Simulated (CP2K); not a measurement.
# BSi2H4Cl2F (SMILES F[SiH](Cl)B([SiH3])Cl), step by step, part 3 of 3

CP2K 2026.2.

### Step 8. Energy and gradient at GFN2-xTB (run 7)

molecule.inp reads:

```
&GLOBAL
  PROJECT molecule
  RUN_TYPE ENERGY_FORCE
  PRINT_LEVEL MEDIUM
&END

&FORCE_EVAL
  METHOD QUICKSTEP
  &DFT
    &QS
      METHOD XTB
      EPS_DEFAULT 1.0E-10
      &XTB
        GFN_TYPE TBLITE
        &TBLITE
          METHOD GFN2
        &END
        CHECK_ATOMIC_CHARGES F
      &END
    &END
    &POISSON
      PERIODIC NONE
      POISSON_SOLVER ANALYTIC
    &END
    &SCF
      SCF_GUESS ATOMIC
      EPS_SCF 1.0E-07
      MAX_SCF 250
      ADDED_MOS 8
      EPS_DIIS 1.0E-04
      &DIAGONALIZATION
        ALGORITHM STANDARD
      &END
      &MIXING
        METHOD DIRECT_P_MIXING
        ALPHA 0.4
      &END
      &SMEAR ON
        METHOD FERMI_DIRAC
        ELECTRONIC_TEMPERATURE [K] 300
      &END
    &END
    &PRINT
      &MOMENTS
        PERIODIC F
        REFERENCE COM
        MAX_MOMENT 1
      &END
      &MO ON
        ENERGIES T
        OCCUPATION_NUMBERS T
        NDIGITS 6
        &EACH
          QS_SCF 0
        &END
        ADD_LAST NUMERIC
      &END
      &HIRSHFELD OFF
      &END
    &END
  &END
  &SUBSYS
    &CELL
      ABC 22.8 21.4 21.3
      PERIODIC NONE
    &END
    &COORD
      F     -3.934173     0.585879     1.844595
      Si    -3.390673     2.179479     1.547795
      Cl    -2.095373     2.715279     3.066695
      B     -2.378473     2.223479    -0.153505
      Si     1.266000    -0.714500    -0.892500
      Cl    -3.016673     3.356579    -1.494305
      H     -4.476773     3.140479     1.515395
      H      1.833400    -0.482800    -2.236900
      H      0.852000    -2.091500    -0.673900
      H      2.303900    -0.386800     0.140100
    &END
    &TOPOLOGY
      &CENTER_COORDINATES
      &END
    &END
  &END
  &PRINT
    &FORCES ON
    &END
  &END
&END
```

Command:

```bash
$ OMP_NUM_THREADS=1 cp2k.psmp molecule.inp > molecule.out
```

Log:

```text
CP2K| version string:                                       CP2K version 2026.2
 CP2K| Input file name                                              molecule.inp

 GLOBAL| Basis set file name                                           BASIS_SET
 GLOBAL| Potential file name                                           POTENTIAL
 GLOBAL| Coordinate file name                                      __STD_INPUT__
 GLOBAL| Method name                                                        CP2K
 GLOBAL| Project name                                                   molecule
 GLOBAL| Run type                                                   ENERGY_FORCE
 GLOBAL| FFT library                                                       FFTW3
 GLOBAL| Diagonalization library                                       ScaLAPACK
 GLOBAL| Global print level                                               MEDIUM
 GLOBAL| Total number of message passing processes                             1
 GLOBAL| Number of threads for this process                                    1
 GLOBAL| CPU model name                                 Intel(R) Xeon(R) 6975P-C

 CELL| Volume [angstrom^3]:                                         10392.696000
 CELL| Vector a [angstrom]:      22.800     0.000     0.000   |a| =    22.800000
 CELL| Vector b [angstrom]:       0.000    21.400     0.000   |b| =    21.400000
 CELL| Vector c [angstrom]:       0.000     0.000    21.300   |c| =    21.300000
 CELL| Angle (b,c), alpha [degree]:                                    90.000000
 CELL| Angle (a,c), beta  [degree]:                                    90.000000
 CELL| Angle (a,b), gamma [degree]:                                    90.000000
 CELL| Numerically orthorhombic:                                             YES
 CELL| Periodicity                                                          NONE

 GENERATE|  Preliminary Number of Bonds generated:                             0
 GENERATE|  Achieved consistency in connectivity generation.

                  #####   #####        #     #   #     #       #
                 #     # #     #      #    ##### #     #   # #####  ####
                 #     # #           #       #   ###   #       #   #    #
                 #     #  #####     #        #   #  #  #   #   #   ######
                 #   # #       #   #         #   #   # #   #   #   #
                 #    #  #     #  #          #   #  #  # # #   #    #   #
                  #### #  #####  #           #   ###   ##  #   #     ###

                                   GFN2-xTB
                                 Version 0.0

 xTB| Parameter file                                             xTB1_parameters
 xTB| Basis expansion STO-NG                                                   6
 xTB| Basis expansion STO-NG for Hydrogen                                      4
 xTB| Repulsive pair potential accuracy                               0.1000E-09
 xTB| Repulsive enhancement factor                                      0.000000
 xTB| Halogen interaction potential                                            T
 xTB| Halogen interaction potential cutoff radius                         20.000
 xTB| Nonbonded interactions                                                   F
 xTB| vdW potential type:                                              DFTD3(BJ)
 xTB| D3 Dispersion: Parameter                                         dftd3.dat
 xTB| Huckel constants ks kp kd                        1.850     2.250     2.000
 xTB| Huckel constants ksp k2sh                                  2.080     2.850
 xTB| Mataga-Nishimoto exponent                                            2.000
 xTB| Repulsion potential exponent                                         1.500
 xTB| Coordination number scaling kcn(s) kcn(p) kc     0.006    -0.003    -0.005
 xTB| Electronegativity scaling                                           -0.007
 xTB| Halogen potential scaling kxr kx2                          1.300     0.440
 xTB| SCC mixer:                                                       AUTO
 xTB| tblite accuracy:                                                 1.000E+00
 xTB| tblite SCC mixer damping:                                            0.400
 xTB| tblite SCC mixer iterations:                                           250
 xTB| tblite SCC mixer memory:                                               250
 xTB| tblite SCC mixer solver:                                         GVD
 xTB| tblite SCC mixer omega0:                                         1.000E-02
 xTB| tblite SCC mixer min weight:                                     1.000E+00
 xTB| tblite SCC mixer max weight:                                     1.000E+05
 xTB| tblite SCC mixer weight factor:                                  1.000E-02

 ATOMIC KIND INFORMATION

  1. Atomic kind: F                                     Number of atoms:       1

     Orbital Basis Set                                                 F _STO-4G

       Number of orbital shell sets:                                           2
       Number of orbital shells:                                               2
       Number of primitive Cartesian functions:                                8
       Number of Cartesian basis functions:                                    4
       Number of spherical basis functions:                                    4
       Norm type:                                                              3

     AE Potential information for                                       Fluorine
       Gaussian exponent of the core charge distribution:               3.858025
       Electronic configuration (s p d ...):                       2   5   0   0

[... 131 lines left out ...]
  Step     Update method      Time    Convergence         Total energy    Change
[... 203 lines left out ...]
   203 TBLite/Diag 0.40E+00    0.0     0.62321044       -20.4696410873 -1.35E-01
   204 TBLite/Diag 0.40E+00    0.0     0.57776430       -20.3797758051  8.99E-02
   205 TBLite/Diag 0.40E+00    0.0     0.86045993       -20.2476218261  1.32E-01
   206 TBLite/Diag 0.40E+00    0.0     0.90443421       -20.3367219923 -8.91E-02
   207 TBLite/Diag 0.40E+00    0.0     0.62820590       -20.4663484143 -1.30E-01
   208 TBLite/Diag 0.40E+00    0.0     0.58335137       -20.3805673288  8.58E-02
   209 TBLite/Diag 0.40E+00    0.0     0.85007577       -20.2575997689  1.23E-01
   210 TBLite/Diag 0.40E+00    0.0     0.89328056       -20.3385555331 -8.10E-02
   211 TBLite/Diag 0.40E+00    0.0     0.63388048       -20.4625146391 -1.24E-01
   212 TBLite/Diag 0.40E+00    0.0     0.59010991       -20.3810777736  8.14E-02
   213 TBLite/Diag 0.40E+00    0.0     0.83924848       -20.2681803156  1.13E-01
   214 TBLite/Diag 0.40E+00    0.0     0.88115930       -20.3405884938 -7.24E-02
   215 TBLite/Diag 0.40E+00    0.0     0.64012989       -20.4581406465 -1.18E-01
   216 TBLite/Diag 0.40E+00    0.0     0.59791597       -20.3813550389  7.68E-02
   217 TBLite/Diag 0.40E+00    0.0     0.82787829       -20.2793679991  1.02E-01
   218 TBLite/Diag 0.40E+00    0.0     0.86798263       -20.3428567901 -6.35E-02
   219 TBLite/Diag 0.40E+00    0.0     0.64682385       -20.4532387216 -1.10E-01
   220 TBLite/Diag 0.40E+00    0.0     0.60661623       -20.3814558347  7.18E-02
   221 TBLite/Diag 0.40E+00    0.0     0.81585729       -20.2911566225  9.03E-02
   222 TBLite/Diag 0.40E+00    0.0     0.85365582       -20.3454043620 -5.42E-02
   223 TBLite/Diag 0.40E+00    0.0     0.65379330       -20.4478417447 -1.02E-01
   224 TBLite/Diag 0.40E+00    0.0     0.61601697       -20.3814464322  6.64E-02
   225 TBLite/Diag 0.40E+00    0.0     0.80308055       -20.3035176475  7.79E-02
   226 TBLite/Diag 0.40E+00    0.0     0.83808711       -20.3482840304 -4.48E-02
   227 TBLite/Diag 0.40E+00    0.0     0.66080894       -20.4420192526 -9.37E-02
   228 TBLite/Diag 0.40E+00    0.0     0.62586157       -20.3814054354  6.06E-02
   229 TBLite/Diag 0.40E+00    0.0     0.78946278       -20.3163832625  6.50E-02
   230 TBLite/Diag 0.40E+00    0.0     0.82120671       -20.3515566545 -3.52E-02
   231 TBLite/Diag 0.40E+00    0.0     0.66755331       -20.4359009448 -8.43E-02
   232 TBLite/Diag 0.40E+00    0.0     0.63579865       -20.3814277228  5.45E-02
   233 TBLite/Diag 0.40E+00    0.0     0.77496236       -20.3296248907  5.18E-02
   234 TBLite/Diag 0.40E+00    0.0     0.80299803       -20.3552868048 -2.57E-02
   235 TBLite/Diag 0.40E+00    0.0     0.67359302       -20.4297051422 -7.44E-02
   236 TBLite/Diag 0.40E+00    0.0     0.64534723       -20.3816280350  4.81E-02
   237 TBLite/Diag 0.40E+00    0.0     0.75961199       -20.3430319171  3.86E-02
   238 TBLite/Diag 0.40E+00    0.0     0.78354150       -20.3595326471 -1.65E-02
   239 TBLite/Diag 0.40E+00    0.0     0.67836629       -20.4237630461 -6.42E-02
   240 TBLite/Diag 0.40E+00    0.0     0.65387336       -20.3821419293  4.16E-02
   241 TBLite/Diag 0.40E+00    0.0     0.74354673       -20.3563021701  2.58E-02
   242 TBLite/Diag 0.40E+00    0.0     0.76306171       -20.3643287663 -8.03E-03
   243 TBLite/Diag 0.40E+00    0.0     0.68120918       -20.4185200649 -5.42E-02
   244 TBLite/Diag 0.40E+00    0.0     0.66060214       -20.3831215221  3.54E-02
   245 TBLite/Diag 0.40E+00    0.0     0.72700848       -20.3690621055  1.41E-02
   246 TBLite/Diag 0.40E+00    0.0     0.74195219       -20.3696653651 -6.03E-04
   247 TBLite/Diag 0.40E+00    0.0     0.68144203       -20.4144902701 -4.48E-02
   248 TBLite/Diag 0.40E+00    0.0     0.66469017       -20.3847245311  2.98E-02
   249 TBLite/Diag 0.40E+00    0.0     0.71029827       -20.3809321092  3.79E-03
   250 TBLite/Diag 0.40E+00    0.0     0.72073589       -20.3754760166  5.46E-03

  Leaving inner SCF loop after reaching   250 steps.

  Core Hamiltonian energy:                                    -20.64013956839297
  Repulsive potential energy:                                   0.05394584452920
  Electrostatic energy:                                         0.21783938507231
  Self-consistent dispersion energy:                           -0.00683252246104
  Non-self consistent dispersion energy:                        0.00003737480147
  Correction for halogen bonding:                               0.00000000000000
  Electronic entropic energy:                                  -0.00032653010858
  Fermi energy:                                                -0.31682107987535

  Total energy:                                               -20.37547601655960
  Total energy (extrapolated to T->0):                        -20.37531275150531

 *******************************************************************************
 *   ___                                                                       *
 *  /   \                                                                      *
 * [ABORT]                                                                     *
 *  \___/     SCF run NOT converged. To continue the calculation regardless,   *
 *    |             please set the keyword IGNORE_CONVERGENCE_FAILURE.         *
 *  O/|                                                                        *
 * /| |                                                                        *
 * / \                                                            qs_scf.F:702 *
 *******************************************************************************

 ===== Routine Calling Stack =====

            4 scf_env_do_scf
            3 qs_energies
            2 qs_forces
            1 CP2K
```

Run time: 1.8 s. Hardware: 1 thread of Intel Xeon 6975P-C (Granite Rapids), shared host; peak memory 0.18 GiB.

The run stopped without converging.

### Step 9. Summary of results

The summary covers parts 1 to 3.

| quantity | value |
| --- | --- |
| run 1, GFN2-xTB: total energy | -20.65454 Eh |
| run 1, GFN2-xTB: dipole moment (from atomic charges alone) | 1.27 D |
| run 1, GFN2-xTB: HOMO energy | -10.54 eV |
| run 1, GFN2-xTB: LUMO energy | -8.75 eV |
| run 1, GFN2-xTB: HOMO–LUMO gap | 1.79 eV |
| run 1, GFN2-xTB: largest force on an atom | 2.581 eV/Å |
| run 2, GFN2-xTB: total energy | -20.64026 Eh |
| run 2, GFN2-xTB: dipole moment (from atomic charges alone) | 1.96 D |
| run 2, GFN2-xTB: HOMO energy | -10.24 eV |
| run 2, GFN2-xTB: LUMO energy | -8.45 eV |
| run 2, GFN2-xTB: largest force on an atom | 2.223 eV/Å |
| run 3, GFN2-xTB: total energy | -20.60356 Eh |
| run 3, GFN2-xTB: dipole moment (from atomic charges alone) | 2.85 D |
| run 3, GFN2-xTB: HOMO energy | -9.78 eV |
| run 3, GFN2-xTB: LUMO energy | -8.16 eV |
| run 3, GFN2-xTB: HOMO–LUMO gap | 1.62 eV |
| run 3, GFN2-xTB: largest force on an atom | 2.319 eV/Å |
| run 4, GFN2-xTB: total energy | -20.56926 Eh |
| run 4, GFN2-xTB: dipole moment (from atomic charges alone) | 3.67 D |
| run 4, GFN2-xTB: HOMO energy | -9.32 eV |
| run 4, GFN2-xTB: LUMO energy | -8.01 eV |
| run 4, GFN2-xTB: HOMO–LUMO gap | 1.30 eV |
| run 4, GFN2-xTB: largest force on an atom | 2.343 eV/Å |
| run 5, GFN2-xTB: total energy | -20.54605 Eh |
| run 5, GFN2-xTB: dipole moment (from atomic charges alone) | 4.35 D |
| run 5, GFN2-xTB: HOMO energy | -8.97 eV |
| run 6, GFN2-xTB | no result (not converged) |
| run 7, GFN2-xTB | no result (not converged) |

The dipole (run 1, GFN2-xTB) comes from point charges on the atoms alone, without atomic dipoles, so it is partial. The dipole (run 2, GFN2-xTB) comes from point charges on the atoms alone, without atomic dipoles, so it is partial. The dipole (run 3, GFN2-xTB) comes from point charges on the atoms alone, without atomic dipoles, so it is partial. The dipole (run 4, GFN2-xTB) comes from point charges on the atoms alone, without atomic dipoles, so it is partial. The dipole (run 5, GFN2-xTB) comes from point charges on the atoms alone, without atomic dipoles, so it is partial. 2 of the 7 runs did not end normally.
